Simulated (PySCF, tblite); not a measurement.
# C5H9BrF2Si: geometry, infrared bands and NMR shifts

Aim: predict the infrared bands and NMR shifts of C5H9BrF2Si (`F[C@@H]1CCC[C@@H](F)[SiH]1Br`).

Computed with tblite 0.8.0 and PySCF 2.14.0, with density-fitted response routines of our own, on a single molecule in the gas phase. Atoms count from 0, in the outputs and in this text.

## 1. The starting structure

18 atoms, charge 0, multiplicity 1; geometry from: force field or distance geometry start.

Bonds of the start (Å): F0–C1 1.36, C1–C2 1.52, C2–C3 1.53, C3–C4 1.52, C4–C5 1.53, C5–F6 1.37, C5–Si7 1.87, Si7–Br8 2.25, Si7–C1 1.89, C1–H9 1.11, C2–H10 1.09, C2–H11 1.13, C3–H12 1.10, C3–H13 1.11, C4–H14 1.11, C4–H15 1.10, C5–H16 1.10, Si7–H17 1.46.

## 2. Relaxing the molecule with GFN2-xTB

What the job is given:

```
{"job": {"kind": "relax", "xc": "GFN2-xTB", "basis": "xTB"}, "charge": 0, "multiplicity": 1}
F     -1.304500    -1.291700    -1.472700
C     -0.772300    -1.431100    -0.225600
C     -1.264100    -0.339600     0.707400
C     -0.996400     1.043700     0.102500
C      0.469000     1.342600     0.388400
C      1.228100     0.678600    -0.762300
F      2.532400     1.098900    -0.853500
Si     1.087400    -1.153300    -0.390300
Br     2.075700    -1.560700     1.594400
H     -0.964800    -2.445400     0.173600
H     -0.725700    -0.393900     1.656300
H     -2.377200    -0.453500     0.857500
H     -1.665200     1.817800     0.518200
H     -1.107200     0.921700    -0.998400
H      0.764000     0.881500     1.352900
H      0.673400     2.420600     0.472800
H      0.668100     0.853500    -1.686900
H      1.670700    -1.983400    -1.446100
```

The run is started by

```
> OMP_NUM_THREADS=1 python probes_run.py task.json out
```

The driver reads the jobs from task.json and runs them one after another.

The log of the run:

```text
step      E/eV     max force
  0    -832.69840    1.925
  1    -832.85234    0.924
  2    -832.94420    0.628
  3    -833.00789    0.577
  4    -833.06125    0.563
  5    -833.10186    0.539
  6    -833.13481    0.448
  7    -833.16368    0.366
  8    -833.18778    0.371
  9    -833.20932    0.338
 10    -833.23334    0.364
 11    -833.25879    0.401
 12    -833.28052    0.327
 13    -833.29442    0.342
 14    -833.30077    0.236
 15    -833.30541    0.182
 16    -833.31098    0.244
 17    -833.31509    0.194
 18    -833.31750    0.096
 19    -833.31903    0.082
 20    -833.32027    0.112
 21    -833.32138    0.125
 22    -833.32225    0.077
 23    -833.32285    0.056
 24    -833.32338    0.053
 25    -833.32385    0.080
 26    -833.32419    0.063
 27    -833.32441    0.027
 28    -833.32456    0.030
 29    -833.32469    0.039
 30    -833.32479    0.030
 31    -833.32486    0.016
 32    -833.32490    0.014
 33    -833.32493    0.017
 34    -833.32496    0.019
 35    -833.32500    0.015
 36    -833.32504    0.014
 37    -833.32508    0.018
 38    -833.32513    0.021
 39    -833.32519    0.021
 40    -833.32526    0.020
 41    -833.32536    0.022
 42    -833.32544    0.024
 43    -833.32550    0.017
 44    -833.32553    0.012
 45    -833.32554    0.008
```

Relaxation path: (not every step is listed)

```csv
step,energy from step 0 (eV),largest force (eV/Å)
0,0.0000,1.9249
1,-0.1539,0.9236
2,-0.2458,0.6276
3,-0.3095,0.5773
4,-0.3628,0.5631
5,-0.4035,0.5386
6,-0.4364,0.4485
7,-0.4653,0.3663
8,-0.4894,0.3712
11,-0.5604,0.4009
14,-0.6024,0.2363
17,-0.6167,0.1943
20,-0.6219,0.1121
23,-0.6245,0.0563
26,-0.6258,0.0634
29,-0.6263,0.0388
32,-0.6265,0.0142
35,-0.6266,0.0153
38,-0.6267,0.0210
40,-0.6269,0.0196
41,-0.6270,0.0221
42,-0.6270,0.0242
43,-0.6271,0.0168
44,-0.6271,0.0120
45,-0.6271,0.0081
```

Distances of close pairs at the start and the end, largest changes first:

```csv
bond,before (Å),after (Å),change (Å)
C5–Si7,1.875,1.913,+0.039
Si7–Br8,2.254,2.216,-0.038
C2–H11,1.129,1.093,-0.036
F0–C1,1.363,1.392,+0.029
C1–Si7,1.888,1.915,+0.028
C3–H13,1.113,1.093,-0.020
C4–H14,1.109,1.094,-0.015
C5–F6,1.373,1.388,+0.015
```

The final coordinates are the input of the step that follows.

## 3. Infrared spectrum with GFN2-xTB

What the job is given:

```
{"job": {"kind": "ir", "xc": "GFN2-xTB", "basis": "xTB"}, "charge": 0, "multiplicity": 1}
F     -1.328853    -1.404345    -1.444674
C     -0.729542    -1.456904    -0.189478
C     -1.326208    -0.368117     0.698200
C     -1.022669     1.046149     0.199452
C      0.453966     1.428082     0.286947
C      1.287682     0.657111    -0.733472
F      2.610969     1.072253    -0.667561
Si     1.155970    -1.228689    -0.437949
Br     2.089047    -1.766786     1.498778
H     -0.986486    -2.444995     0.210493
H     -0.939223    -0.501611     1.711111
H     -2.409922    -0.504066     0.731957
H     -1.600420     1.751268     0.799475
H     -1.361914     1.138898    -0.835407
H      0.836253     1.234288     1.293330
H      0.568726     2.497665     0.094933
H      0.956388     0.912711    -1.747898
H      1.737479    -2.056594    -1.479892
```

The log of the run:

```text
mode    cm-1     km/mol
  1      52.8      4.80
  2      82.3      3.25
  3      92.1      9.80
  4     132.7      3.79
  5     231.3      4.78
  6     246.5     10.20
  7     279.6     20.94
  8     309.6     18.57
  9     332.4     11.28
 10     402.0      8.27
 11     441.7     22.81
 12     462.9      4.29
 13     568.6      9.72
 14     579.8    108.70
 15     603.9    130.64
 16     674.6    184.77
 17     721.1     98.15
 18     855.3      4.59
 19     886.4      8.24
 20     908.3      6.79
 21     958.2     38.92
 22    1007.6      9.26
 23    1020.6     47.79
 24    1056.7      4.77
 25    1087.5      7.48
 26    1115.0     20.62
 27    1150.5      7.26
 28    1178.4      2.68
 29    1209.3      4.02
 30    1262.2      1.48
 31    1266.9     14.79
 32    1282.1      3.89
 33    1286.8      3.91
 34    1333.9      1.63
 35    1344.6      0.94
 36    1355.2      0.07
 37    1470.9      5.87
 38    1486.9      2.84
 39    1498.7      9.18
 40    2362.7    257.43
 41    2898.0     24.07
 42    2908.1     39.84
 43    2961.9     27.08
 44    2970.8     13.46
 45    2977.1     13.65
 46    2982.9     28.89
 47    2986.6     63.42
 48    2997.3     40.65
```

Hardware: 1 thread of Arm Neoverse N1, shared host.

Which atoms move in the most intense modes:

```csv
cm⁻¹,km/mol,atoms
580,108.7,H17 79 %
604,130.6,H17 75 %
675,184.8,"Si7 31 %, C5 23 %, H17 14 %"
721,98.2,"C1 35 %, Si7 30 %"
1021,47.8,"C5 58 %, F6 29 %"
2363,257.4,H17 97 %
2987,63.4,"H10 52 %, H13 24 %, H11 14 %"
2997,40.6,"H12 74 %, H13 12 %"
```

## 4. Shielding tensors: PBE0/pcSseg-1

Settings changed since step 3:

```diff
@@ -1,2 +1,2 @@
-{"job": {"kind": "ir", "xc": "GFN2-xTB", "basis": "xTB"}, "charge": 0, "multiplicity": 1}
+{"job": {"kind": "nmr", "xc": "PBE0", "basis": "pcSseg-1"}, "charge": 0, "multiplicity": 1}
 F     -1.328853    -1.404345    -1.444674
```

Method: GIAO PBE0/pcSseg-1 NMR shielding, non-relativistic, gas phase.

The log of the run:

```text
coarse grid: 72496 points
cycle   1  E = -3258.0803587219  dE = -1.854e-01  |g| = 9.331e-01  |ddm| = 3.952e+00
cycle   2  E = -3258.0292391731  dE =  5.112e-02  |g| = 9.610e-01  |ddm| = 1.185e+00
cycle   3  E = -3258.1571187708  dE = -1.279e-01  |g| = 2.329e-01  |ddm| = 8.211e-01
cycle   4  E = -3258.1644178113  dE = -7.299e-03  |g| = 5.368e-02  |ddm| = 1.586e-01
cycle   5  E = -3258.1649117359  dE = -4.939e-04  |g| = 1.242e-02  |ddm| = 5.419e-02
cycle   6  E = -3258.1649489763  dE = -3.724e-05  |g| = 2.032e-03  |ddm| = 1.315e-02
cycle   7  E = -3258.1649496703  dE = -6.940e-07  |g| = 6.283e-04  |ddm| = 2.509e-03
final grid: 152600 points
cycle   8  E = -3258.1648243984  dE = -9.531e-08  |g| = 7.180e-04  |ddm| = 2.801e-03
cycle   9  E = -3258.1648243337  dE =  6.470e-08  |g| = 9.460e-04  |ddm| = 1.502e-03
cycle  10  E = -3258.1648244981  dE = -1.644e-07  |g| = 9.898e-05  |ddm| = 7.956e-04
cycle  11  E = -3258.1648244997  dE = -1.562e-09  |g| = 8.690e-06  |ddm| = 8.543e-05
cycle  12  E = -3258.1648244997  dE =  0.000e+00  |g| = 6.250e-06  |ddm| = 1.754e-05
converged SCF energy = -3258.1648244997

GIAO shielding tensors (ppm)
atom      isotropic    diamagn.    paramagn.     s11        s22        s33       span
  0 F      424.372     475.064     -50.692    368.334    446.398    458.385     90.051
  1 C       94.720     247.753    -153.033     56.660     72.246    155.255     98.596
  2 C      153.448     248.711     -95.263    145.404    156.198    158.741     13.337
  3 C      164.464     248.736     -84.271    150.778    167.898    174.716     23.938
  4 C      152.591     247.710     -95.119    136.989    149.426    171.356     34.367
  5 C       96.974     248.756    -151.782     56.956     74.382    159.583    102.626
  6 F      414.949     471.279     -56.330    374.178    397.561    473.107     98.929
  7 Si     355.883     876.954    -521.071    310.759    363.592    393.299     82.540
  8 Br    2777.866    3124.817    -346.951   2690.885   2766.633   2876.079    185.194
  9 H       26.598      29.040      -2.442     23.202     27.954     28.640      5.438
 10 H       29.918      31.007      -1.089     26.108     29.687     33.958      7.850
 11 H       29.430      29.693      -0.262     24.242     27.450     36.600     12.358
 12 H       30.009      30.013      -0.004     23.890     28.143     37.994     14.104
 13 H       30.072      31.287      -1.215     26.291     28.557     35.368      9.077
 14 H       29.574      30.890      -1.316     26.300     30.008     32.414      6.113
 15 H       29.334      29.660      -0.326     24.362     27.579     36.062     11.701
 16 H       26.719      30.231      -3.512     23.168     28.116     28.873      5.704
 17 H       26.289      26.771      -0.482     21.569     24.341     32.959     11.390
```

Wall time 100 s (1 thread of Arm Neoverse N1, shared host); peak memory 0.96 GiB.

The references, computed at this level on geometries of the same kind, shield at (ppm): ¹H TMS 31.72, ¹³C TMS 186.9, ²⁹Si TMS 349.2, ¹⁹F CFCl3 170.9, ⁷⁹Br HBr 2622. Their shielding less the atom's gives the shift. The references are single molecules in the gas phase, so shifts against H2O, NH3, PH3, H3PO4 or CFCl3 are not on the usual liquid scales and can be off by tens of ppm.

```csv
atoms,environment,σ (ppm),δ (ppm),δ scaled to CDCl3
C1,sp3 CH bonded to F and Si,94.7,92.2,88.1
C5,sp3 CH bonded to F and Si,97.0,90.0,85.9
C4,sp3 CH2 in a ring,152.6,34.3,31.6
C2,sp3 CH2 in a ring,153.4,33.5,30.8
C3,sp3 CH2 in a ring,164.5,22.5,20.0
H17,"hydrogen on a silicon bonded to 2 C, Br, in a 6-membered ring",26.29,5.43,–
H9,hydrogen on an sp3 CH bonded to F and Si,26.60,5.12,4.93
H16,hydrogen on an sp3 CH bonded to F and Si,26.72,5.00,4.82
H15,hydrogen on an sp3 CH2 in a ring,29.33,2.38,2.35
H11,hydrogen on an sp3 CH2 in a ring,29.43,2.29,2.26
H14,hydrogen on an sp3 CH2 in a ring,29.57,2.14,2.13
H10,hydrogen on an sp3 CH2 in a ring,29.92,1.80,1.80
H12,hydrogen on an sp3 CH2 in a ring,30.01,1.71,1.72
H13,hydrogen on an sp3 CH2 in a ring,30.07,1.64,1.66
F6,fluorine on an sp3 carbon,414.9,-244.0,–
F0,fluorine on an sp3 carbon,424.4,-253.4,–
Si7,"silicon bonded to 2 C, Br, H, in a 6-membered ring",355.9,-6.7,–
Br8,bromine bonded to Si,2778,-156,–
```

The scaled column applies a straight-line fit of computed shieldings to shifts measured in CDCl3, with any fitted terms for Cl, Br or S neighbours, and one for carbons that bear F (root-mean-square error 0.16 ppm for H, 1.9 ppm for C).

The run also stored atomic charges by several schemes (e):

```csv
atoms,Mulliken,IAO,Hirshfeld,ESP fit
F0,-0.34,-0.33,-0.12,-0.21
C1,-0.10,-0.09,-0.03,0.08
C2,-0.24,-0.27,-0.08,-0.20
C3,-0.24,-0.26,-0.07,0.07
C4,-0.24,-0.27,-0.08,-0.25
C5,-0.08,-0.09,-0.02,0.25
F6,-0.33,-0.33,-0.12,-0.27
Si7,0.90,0.84,0.34,0.04
Br8,-0.37,-0.25,-0.09,-0.10
```

Mayer bond orders: F0–C1 0.81, C1–C2 1.04, C2–C3 1.02, C3–C4 1.02, C4–C5 1.03, C5–F6 0.83, C5–Si7 0.86, Si7–Br8 0.93, Si7–C1 0.84.

Ring of atoms C1, C2, C3, C4, C5, Si7: NICS(0) -2.7, NICS(1) -2.4, NICS(1)zz 2.3 ppm (means of both faces).

## 5. Outcome

| quantity | value |
| --- | --- |
| strongest single infrared mode (GFN2-xTB) | 2363 cm⁻¹, 257 km/mol |
| zero-point energy (GFN2-xTB) | 83.3 kcal/mol |
| ¹³C shifts against TMS (PBE0/pcSseg-1) | 92.2, 90.0, 34.3, 33.5, 22.5 ppm |
| ¹H shifts against TMS (PBE0/pcSseg-1) | 5.43, 5.12, 5.00, 2.38, 2.29, 2.14, 1.80, 1.71, 1.64 ppm |
| ¹⁹F shifts against CFCl3 (PBE0/pcSseg-1) | -244.0, -253.4 ppm |
| ²⁹Si shifts against TMS (PBE0/pcSseg-1) | -6.7 ppm |
| ⁷⁹Br shifts against HBr (PBE0/pcSseg-1) | -156 ppm |

In words: The optimisation took 45 steps and gained 0.627 eV; among the close pairs (by a distance rule), C5–Si7 changed most, from 1.875 to 1.913 Å. All 48 modes are real, so the xTB geometry is a minimum. The strongest single mode, at 2363 cm⁻¹, moves mainly H17. Unscaled tight-binding wavenumbers are off by several per cent, some by more. Its intensities can rank the bands wrongly. At PBE0/pcSseg-1: The widest tensor belongs to Br8: span 185 ppm, with a paramagnetic part of -347 ppm. Spin-orbit coupling is left out, which matters for shieldings and couplings at and beside the heavy atoms.
